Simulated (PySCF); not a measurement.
# Gd(NH2)2: structure and properties

Aim: find the relaxed shape of Gd(NH2)2, test it by its vibrations, and read charges and levels. It is a constructed species; whether it can be made isn't addressed.

Computed with PySCF 2.14.0. Level: PBE0, Gd lcecp-0-SVP with ECP54, N def2-SVP, H def2-SVP; scalar-relativistic core potentials, no spin–orbit coupling.

1 further run of the same task is left out (for a known fault of the program).

**1. The starting structure**

7 atoms, charge 0, spin multiplicity 1.

Bond lengths: Gd1–N2 2.423 Å, Gd1–N5 2.423 Å, N2–H3 1.018 Å, N2–H4 1.018 Å, N5–H6 1.018 Å, N5–H7 1.018 Å. Angles: N2–Gd1–N5 131.8°, Gd1–N2–H3 125.4°, Gd1–N2–H4 125.4°, H3–N2–H4 109.2°, Gd1–N5–H6 125.4°, Gd1–N5–H7 125.4°, H6–N5–H7 109.2°.

Coordinates:

| atom | x (Å) | y (Å) | z (Å) |
| --- | --- | --- | --- |
| Gd1 | 0.00000 | 0.00000 | 0.00000 |
| N2 | 2.21190 | 0.00000 | 0.98990 |
| H3 | 2.75040 | -0.83000 | 1.23090 |
| H4 | 2.75040 | 0.83000 | 1.23090 |
| N5 | -2.21190 | 0.00000 | 0.98990 |
| H6 | -2.75040 | 0.83000 | 1.23090 |
| H7 | -2.75040 | -0.83000 | 1.23090 |

Formal oxidation states: Gd +2. Each metal's 8 4f electrons lie in its core potential, so multiplicities, spins and levels count the valence alone. For divalent La, Ce, Gd or Lu the extra electron is normally 5d or 6s, so this core forces an excited configuration.

**2. SCF at the start, singlet**

Input file run.py (the lines that set the calculation):

```python
mol = gto.M(atom='''
Gd     0.00000     0.00000     0.00000
N      2.21190     0.00000     0.98990
H      2.75040    -0.83000     1.23090
H      2.75040     0.83000     1.23090
N     -2.21190     0.00000     0.98990
H     -2.75040     0.83000     1.23090
H     -2.75040    -0.83000     1.23090''',
    basis={'Gd': 'lcecp-0-SVP', 'N': 'def2-SVP', 'H': 'def2-SVP'},
    ecp={'Gd': 'lcecp-0-SVP'},
    charge=0, spin=0)
mf = dft.RKS(mol, xc='PBE0')
mf.grids.atom_grid = (50, 194)  # f atoms: unpruned, at least (60, 302)
mf = mf.density_fit()  # fitting sets: Gd AutoAux, N def2-universal-JKFIT, H def2-universal-JKFIT
mf.conv_tol = 1e-08; mf.max_cycle = 55
mf.kernel(dm0)  # dm0: free metal ions and neutral atoms
```

Run with:

```
OMP_NUM_THREADS=2 python run.py
```

Standard output:

```text
init E= -147.769454055886
cycle= 1 E= -137.766844989386  delta_E=   10  |g|=    3  |ddm|= 4.68
cycle= 2 E= -128.36205455997  delta_E=  9.4  |g|= 5.05  |ddm|= 8.39
cycle= 3 E= -141.235522008567  delta_E= -12.9  |g|= 1.18  |ddm|= 6.69
cycle= 4 E= -141.530948956776  delta_E= -0.295  |g|= 0.373  |ddm|= 1.18
cycle= 5 E= -141.57985045055  delta_E= -0.0489  |g|= 0.157  |ddm|= 0.517
cycle= 6 E= -141.588478502325  delta_E= -0.00863  |g|= 0.0107  |ddm|= 0.253
cycle= 7 E= -141.588507176194  delta_E= -2.87e-05  |g|= 0.00559  |ddm|= 0.0192
cycle= 8 E= -141.588515612442  delta_E= -8.44e-06  |g|= 0.00124  |ddm|= 0.00573
cycle= 9 E= -141.588516059089  delta_E= -4.47e-07  |g|= 0.000114  |ddm|= 0.0016
cycle= 10 E= -141.588516063448  delta_E= -4.36e-09  |g|= 1.14e-05  |ddm|= 0.000181
Extra cycle  E= -141.588516063495  delta_E= -4.71e-11  |g|= 1.69e-05  |ddm|= 4.48e-05
converged SCF energy = -141.588516063495
```

Wall time 2.4 s (2 threads of Arm Neoverse V1, shared host); peak memory 0.48 GiB.

Read off: E = -141.588516 Eh, frontier levels not given, since the 4f levels lie in the core, Mulliken charge on Gd1 +0.78 e. 

**3. Relaxation, singlet**

Steps are kept in the start's point group, C2v.

Input file run.py (the lines that set the calculation):

```python
mol = gto.M(atom='''
Gd     0.00000     0.00000    -0.17206
N      2.21190     0.00000     0.81784
H      2.75040    -0.83000     1.05884
H      2.75040     0.83000     1.05884
N     -2.21190     0.00000     0.81784
H     -2.75040     0.83000     1.05884
H     -2.75040    -0.83000     1.05884''',
    basis={'Gd': 'lcecp-0-SVP', 'N': 'def2-SVP', 'H': 'def2-SVP'},
    ecp={'Gd': 'lcecp-0-SVP'},
    charge=0, spin=0)
mf = dft.RKS(mol, xc='PBE0')
mf.grids.atom_grid = (50, 194)  # f atoms: unpruned, at least (60, 302)
mf = mf.density_fit()  # fitting sets: Gd AutoAux, N def2-universal-JKFIT, H def2-universal-JKFIT
mf.conv_tol = 1e-08; mf.max_cycle = 55
mf.kernel(dm0)  # dm0: an SCF of this state at this start
# quasi-Newton relaxation in Cartesian coordinates to a largest gradient under 0.00045 Eh/bohr, steps kept in the point group
```

Run with:

```
OMP_NUM_THREADS=2 python run.py
```

No log is kept here; the results follow.

Run time: 16 s. Hardware: 2 threads of Arm Neoverse V1, shared host.

Along the way:

| step | energy from step 1 (eV) | largest force component (eV/Å) |
| --- | --- | --- |
| 1 | 0.0000 | 1.3296 |
| 2 | -0.1108 | 0.4571 |
| 3 | -0.1427 | 0.2717 |
| 4 | -0.1522 | 0.0659 |
| 5 | -0.1531 | 0.0342 |
| 6 | -0.1532 | 0.0094 |
| 7 | -0.1532 | 0.0018 |

Close pairs (by a distance rule), those that changed most:

| bond | before (Å) | after (Å) | change (Å) |
| --- | --- | --- | --- |
| Gd1–N2 | 2.423 | 2.331 | -0.092 |
| Gd1–N5 | 2.423 | 2.331 | -0.092 |
| N2–H3 | 1.018 | 1.023 | +0.005 |
| N2–H4 | 1.018 | 1.023 | +0.005 |
| N5–H6 | 1.018 | 1.023 | +0.005 |
| N5–H7 | 1.018 | 1.023 | +0.005 |

It ends in C2v at E = -141.594147 Eh.

```xyz
7
charge 0, multiplicity 1
Gd    0.0000    0.0000   -0.1219
N     2.1621    0.0000    0.7488
H     2.7074   -0.7997    1.0809
H     2.7074    0.7997    1.0809
N    -2.1621    0.0000    0.7488
H    -2.7074    0.7997    1.0809
H    -2.7074   -0.7997    1.0809
```

**4. The relaxed geometry turned into its symmetry frame**

Input file run.py (the lines that set the calculation):

```python
mol = gto.M(atom='''
Gd     0.00000     0.00000    -0.15389
N      2.16212     0.00000     0.71679
H      2.70742    -0.79973     1.04889
H      2.70742     0.79973     1.04889
N     -2.16212     0.00000     0.71679
H     -2.70742     0.79973     1.04889
H     -2.70742    -0.79973     1.04889''',
    basis={'Gd': 'lcecp-0-SVP', 'N': 'def2-SVP', 'H': 'def2-SVP'},
    ecp={'Gd': 'lcecp-0-SVP'},
    charge=0, spin=0)
mf = dft.RKS(mol, xc='PBE0')
mf.grids.atom_grid = (50, 194)  # f atoms: unpruned, at least (60, 302)
mf = mf.density_fit()  # fitting sets: Gd AutoAux, N def2-universal-JKFIT, H def2-universal-JKFIT
mf.conv_tol = 1e-08; mf.max_cycle = 55
mf.kernel(dm0)  # dm0: free metal ions and neutral atoms
```

Run with:

```
OMP_NUM_THREADS=2 python run.py
```

Standard output:

```text
init E= -147.804317804993
cycle= 1 E= -138.203404393918  delta_E=  9.6  |g|= 2.87  |ddm|= 4.54
cycle= 2 E= -137.420338164405  delta_E= 0.783  |g|=  4.1  |ddm|= 5.78
cycle= 3 E= -141.325061543259  delta_E= -3.9  |g|= 0.921  |ddm|= 3.01
cycle= 4 E= -141.580743669408  delta_E= -0.256  |g|= 0.215  |ddm|= 0.997
cycle= 5 E= -141.593677576673  delta_E= -0.0129  |g|= 0.0369  |ddm|= 0.265
cycle= 6 E= -141.594125700381  delta_E= -0.000448  |g|= 0.00832  |ddm|= 0.0675
cycle= 7 E= -141.594144337737  delta_E= -1.86e-05  |g|= 0.00287  |ddm|= 0.00913
cycle= 8 E= -141.594146526001  delta_E= -2.19e-06  |g|= 0.000705  |ddm|= 0.00299
cycle= 9 E= -141.594146668527  delta_E= -1.43e-07  |g|= 6.45e-05  |ddm|= 0.000819
cycle= 10 E= -141.594146670155  delta_E= -1.63e-09  |g|= 6.86e-06  |ddm|= 0.000122
Extra cycle  E= -141.594146670166  delta_E= -1.13e-11  |g|= 7.49e-06  |ddm|= 1.92e-05
converged SCF energy = -141.594146670166
```

It took 1.1 s on 2 threads of Arm Neoverse V1, shared host.

Result: E = -141.594147 Eh, frontier levels not given, since the 4f levels lie in the core, Mulliken charge on Gd1 +0.77 e. 

**5. Frequencies and infrared intensities**

Edit run.py (the lines that set the calculation) of step 4 so:

```diff
@@ -14,3 +14,4 @@
 mf = mf.density_fit()  # fitting sets: Gd AutoAux, N def2-universal-JKFIT, H def2-universal-JKFIT
-mf.conv_tol = 1e-08; mf.max_cycle = 55
-mf.kernel(dm0)  # dm0: free metal ions and neutral atoms
+mf.conv_tol = 1e-10; mf.max_cycle = 55
+mf.kernel(dm0)  # dm0: the density of the relaxed state
+# Hessian and dipole derivatives by central differences of gradients, 0.02 bohr
```

Run with:

```
OMP_NUM_THREADS=2 python run.py
```

The driver keeps no SCF log for this step, only its results.

Wall time 31 s (2 threads of Arm Neoverse V1, shared host).

Point group C2v; negative numbers are unstable modes, and those under 60 cm⁻¹ are near the numerical noise:

| cm⁻¹ | km/mol | symmetry |
| --- | --- | --- |
| -183 | 38.2 | b2 |
| -167 | 0.0 | a2 |
| 78 | 11.1 | a1 |
| 280 | 0.0 | a2 |
| 291 | 108.9 | b2 |
| 435 | 195.9 | b1 |
| 459 | 14.7 | a1 |
| 473 | 45.1 | b1 |
| 498 | 227.0 | a1 |
| 1536 | 12.4 | b1 |
| 1540 | 8.4 | a1 |
| 3500 | 1.0 | b1 |
| 3500 | 0.2 | a1 |
| 3573 | 0.0 | a2 |
| 3573 | 1.4 | b2 |

**6. Displaced along the imaginary mode**

Steps are kept in the start's point group, Cs.

Input file run.py (the lines that set the calculation):

```python
mol = gto.M(atom='''
Gd     0.00000    -0.00572    -0.15389
N      2.16212     0.03431     0.71679
H      2.78233    -0.81397     0.81080
H      2.63252     0.78548     1.28698
N     -2.16212     0.03431     0.71679
H     -2.63252     0.78548     1.28698
H     -2.78233    -0.81397     0.81080''',
    basis={'Gd': 'lcecp-0-SVP', 'N': 'def2-SVP', 'H': 'def2-SVP'},
    ecp={'Gd': 'lcecp-0-SVP'},
    charge=0, spin=0)
mf = dft.RKS(mol, xc='PBE0')
mf.grids.atom_grid = (50, 194)  # f atoms: unpruned, at least (60, 302)
mf = mf.density_fit()  # fitting sets: Gd AutoAux, N def2-universal-JKFIT, H def2-universal-JKFIT
mf.conv_tol = 1e-08; mf.max_cycle = 55
mf.kernel(dm0)  # dm0: an SCF of this state at this start
# quasi-Newton relaxation in Cartesian coordinates to a largest gradient under 0.00045 Eh/bohr, steps kept in the point group
```

Run with:

```
OMP_NUM_THREADS=2 python run.py
```

No log is kept here; the results follow.

It took 56 s on 2 threads of Arm Neoverse V1, shared host.

Along the way:

| step | energy from step 1 (eV) | largest force component (eV/Å) |
| --- | --- | --- |
| 1 | 0.0000 | 1.1427 |
| 2 | -0.0949 | 0.1314 |
| 3 | -0.1046 | 0.1175 |
| 4 | -0.1171 | 0.5526 |
| 5 | -0.1363 | 0.3140 |
| 6 | -0.1642 | 0.1734 |
| 7 | -0.1813 | 0.2669 |
| 8 | -0.1911 | 0.3294 |
| 9 | -0.1960 | 0.2514 |
| 10 | -0.2012 | 0.2066 |
| 11 | -0.2063 | 0.1051 |
| 12 | -0.2081 | 0.3071 |
| 13 | -0.2113 | 0.1708 |
| 14 | -0.2159 | 0.1075 |
| 15 | -0.2238 | 0.3960 |
| 16 | -0.2252 | 0.1784 |
| 17 | -0.2289 | 0.0625 |
| 18 | -0.2292 | 0.1279 |
| 19 | -0.2296 | 0.0525 |
| 20 | -0.2299 | 0.0223 |
| 21 | -0.2301 | 0.0274 |
| 22 | -0.2301 | 0.0101 |

Distances of close pairs at the start and the end, largest changes first:

| bond | before (Å) | after (Å) | change (Å) |
| --- | --- | --- | --- |
| Gd1–N2 | 2.331 | 2.292 | -0.039 |
| Gd1–N5 | 2.331 | 2.292 | -0.039 |
| N2–H3 | 1.055 | 1.022 | -0.033 |
| N5–H7 | 1.055 | 1.022 | -0.033 |
| N2–H4 | 1.054 | 1.023 | -0.031 |
| N5–H6 | 1.054 | 1.023 | -0.031 |

It ends in C2v at E = -141.599796 Eh.

```
Gd    0.00000   -0.89067   -0.10833
N     1.93842   -0.02562    0.75655
H     2.92100   -0.22369    0.55646
H     1.97215    0.69760    1.47878
N    -1.93842   -0.02562    0.75655
H    -1.97215    0.69760    1.47878
H    -2.92100   -0.22369    0.55646
```

**7. The relaxed geometry turned into its symmetry frame**

Input file run.py (the lines that set the calculation):

```python
mol = gto.M(atom='''
Gd     0.00000    -0.15138    -0.15148
N      1.93842     0.71330     0.71376
H      2.92100     0.51428     0.51462
H      1.97215     1.43578     1.43673
N     -1.93842     0.71330     0.71376
H     -1.97215     1.43578     1.43673
H     -2.92100     0.51428     0.51462''',
    basis={'Gd': 'lcecp-0-SVP', 'N': 'def2-SVP', 'H': 'def2-SVP'},
    ecp={'Gd': 'lcecp-0-SVP'},
    charge=0, spin=0)
mf = dft.RKS(mol, xc='PBE0')
mf.grids.atom_grid = (50, 194)  # f atoms: unpruned, at least (60, 302)
mf = mf.density_fit()  # fitting sets: Gd AutoAux, N def2-universal-JKFIT, H def2-universal-JKFIT
mf.conv_tol = 1e-08; mf.max_cycle = 55
mf.kernel(dm0)  # dm0: free metal ions and neutral atoms
```

Run with:

```
OMP_NUM_THREADS=2 python run.py
```

Standard output:

```text
init E= -147.815572150412
cycle= 1 E= -138.60492082968  delta_E= 9.21  |g|= 2.83  |ddm|= 4.44
cycle= 2 E= -137.720309518356  delta_E= 0.885  |g|= 3.96  |ddm|= 5.57
cycle= 3 E= -141.390220031436  delta_E= -3.67  |g|= 0.788  |ddm|= 2.91
cycle= 4 E= -141.591639396197  delta_E= -0.201  |g|= 0.175  |ddm|= 0.983
cycle= 5 E= -141.599529692715  delta_E= -0.00789  |g|= 0.0282  |ddm|=  0.2
cycle= 6 E= -141.599790481108  delta_E= -0.000261  |g|= 0.00443  |ddm|= 0.0489
cycle= 7 E= -141.599795514962  delta_E= -5.03e-06  |g|= 0.00181  |ddm|= 0.0049
cycle= 8 E= -141.599796388191  delta_E= -8.73e-07  |g|= 0.000543  |ddm|= 0.00179
cycle= 9 E= -141.599796471716  delta_E= -8.35e-08  |g|= 1.36e-05  |ddm|= 0.000635
cycle= 10 E= -141.599796471772  delta_E= -5.67e-11  |g|= 3.08e-06  |ddm|= 2.33e-05
Extra cycle  E= -141.599796471774  delta_E= -1.79e-12  |g|= 2.3e-06  |ddm|= 7.45e-06
converged SCF energy = -141.599796471774
```

It took 1.1 s on 2 threads of Arm Neoverse V1, shared host.

It gives: E = -141.599796 Eh, frontier levels not given, since the 4f levels lie in the core, Mulliken charge on Gd1 +0.72 e. 

**8. Frequencies and infrared intensities**

Edit run.py (the lines that set the calculation) of step 7 so:

```diff
@@ -14,3 +14,4 @@
 mf = mf.density_fit()  # fitting sets: Gd AutoAux, N def2-universal-JKFIT, H def2-universal-JKFIT
-mf.conv_tol = 1e-08; mf.max_cycle = 55
-mf.kernel(dm0)  # dm0: free metal ions and neutral atoms
+mf.conv_tol = 1e-10; mf.max_cycle = 55
+mf.kernel(dm0)  # dm0: the density of the relaxed state
+# Hessian and dipole derivatives by central differences of gradients, 0.02 bohr
```

Run with:

```
OMP_NUM_THREADS=2 python run.py
```

No log is kept here; the results follow.

It took 41 s on 2 threads of Arm Neoverse V1, shared host.

Point group C2v; negative numbers are unstable modes, and those under 60 cm⁻¹ are near the numerical noise:

| cm⁻¹ | km/mol | symmetry |
| --- | --- | --- |
| 85 | 3.3 | a1 |
| 163 | 0.0 | a2 |
| 186 | 6.5 | b1 |
| 293 | 21.6 | b2 |
| 354 | 50.3 | a1 |
| 457 | 168.9 | b2 |
| 458 | 0.0 | a2 |
| 466 | 321.6 | b1 |
| 470 | 49.7 | a1 |
| 1524 | 5.6 | b2 |
| 1528 | 4.7 | a1 |
| 3509 | 0.8 | b2 |
| 3510 | 0.0 | a1 |
| 3590 | 0.1 | b2 |
| 3591 | 0.2 | a1 |

**9. Charges, bond orders and levels**

Input file run.py (the lines that set the calculation):

```python
mol = gto.M(atom='''
Gd     0.00000    -0.89067    -0.10833
N      1.93842    -0.02562     0.75655
H      2.92100    -0.22369     0.55646
H      1.97215     0.69760     1.47878
N     -1.93842    -0.02562     0.75655
H     -1.97215     0.69760     1.47878
H     -2.92100    -0.22369     0.55646''',
    basis={'Gd': 'lcecp-0-SVP', 'N': 'def2-SVP', 'H': 'def2-SVP'},
    ecp={'Gd': 'lcecp-0-SVP'},
    charge=0, spin=0)
mf = dft.RKS(mol, xc='PBE0')
mf.grids.atom_grid = (75, 302)  # f atoms: unpruned, at least (60, 302)
mf = mf.density_fit()  # fitting sets: Gd AutoAux, N def2-universal-JKFIT, H def2-universal-JKFIT
mf.conv_tol = 1e-09; mf.max_cycle = 55
mf.kernel(dm0)  # dm0: the density of the relaxed state
```

Run with:

```
OMP_NUM_THREADS=2 python run.py
```

Standard output:

```text
init E= -141.599792337774
cycle= 1 E= -141.599792337993  delta_E= -2.19e-10  |g|= 4.09e-06  |ddm|= 4.66e-05
Extra cycle  E= -141.599792337992  delta_E= 1.02e-12  |g|= 5.33e-06  |ddm|= 9.69e-06
converged SCF energy = -141.599792337992
```

Wall time 7.8 s (2 threads of Arm Neoverse V1, shared host).

It gives: E = -141.599792 Eh, frontier levels not given, since the 4f levels lie in the core, Mulliken charge on Gd1 +0.72 e, largest force component 0.010 eV/Å. 

Löwdin charges:

| atom | value (e) |
| --- | --- |
| Gd1 | 0.64 |
| N2 | -0.42 |
| H3 | 0.05 |
| H4 | 0.05 |
| N5 | -0.42 |
| H6 | 0.05 |
| H7 | 0.05 |

Mulliken charges: Gd1 +0.72, N2 -0.56, H3 +0.09, H4 +0.11, N5 -0.56, H6 +0.11, H7 +0.09 e.

Contacts (the nearest donor of each ligand) and Mayer bond orders:

| contact | distance (Å) | bond order |
| --- | --- | --- |
| Gd1–N2 (NH2) | 2.292 | 1.05 |
| Gd1–N5 (NH2) | 2.292 | 1.05 |

Mulliken populations of Gd1 outside the core potential: s 2.21, p 6.18, d 0.86, f 0.02.

**10. Outcome**

```
                                                              quantity                                                           value
                                                 state and point group                                     singlet in the valence, C2v
                                                 first geometry: modes                                   -183 to 3573 cm⁻¹, 2 unstable
first geometry: strongest infrared band (modes within 1.5 cm⁻¹ summed)                                           498 cm⁻¹ (227 km/mol)
                                                                 modes                                  85 to 3591 cm⁻¹, none unstable
                strongest infrared band (modes within 1.5 cm⁻¹ summed)                                           466 cm⁻¹ (322 km/mol)
                                                     zero-point energy                                                        1.251 eV
                                               ideal gas, 298 K, 1 bar                                  S = 350.2, Cp = 93.6 J/(mol K)
                                                 metal–ligand contacts                                                          2.29 Å
                                                       frontier levels  frontier levels not given, since the 4f levels lie in the core
                                                                dipole                                                          5.00 D
                                                   mean polarisability                                                          7.5 Å³
```

What this shows: At the first geometry 2 modes are unstable, so this structure is a saddle point; the molecule was then pushed along the lowest one and relaxed again. All modes are real, so the structure is a minimum. The metal carries +0.64 e by Löwdin's partition against a formal +2, and bond orders to the nearest donors reach 1.05. Both measures hang on the basis. Leaving the first, C2v structure gained 0.15 eV and gave C2v. One start shape was tried, so another isomer may lie lower. The bases are small and lack diffuse functions. Spin–orbit coupling is left out.
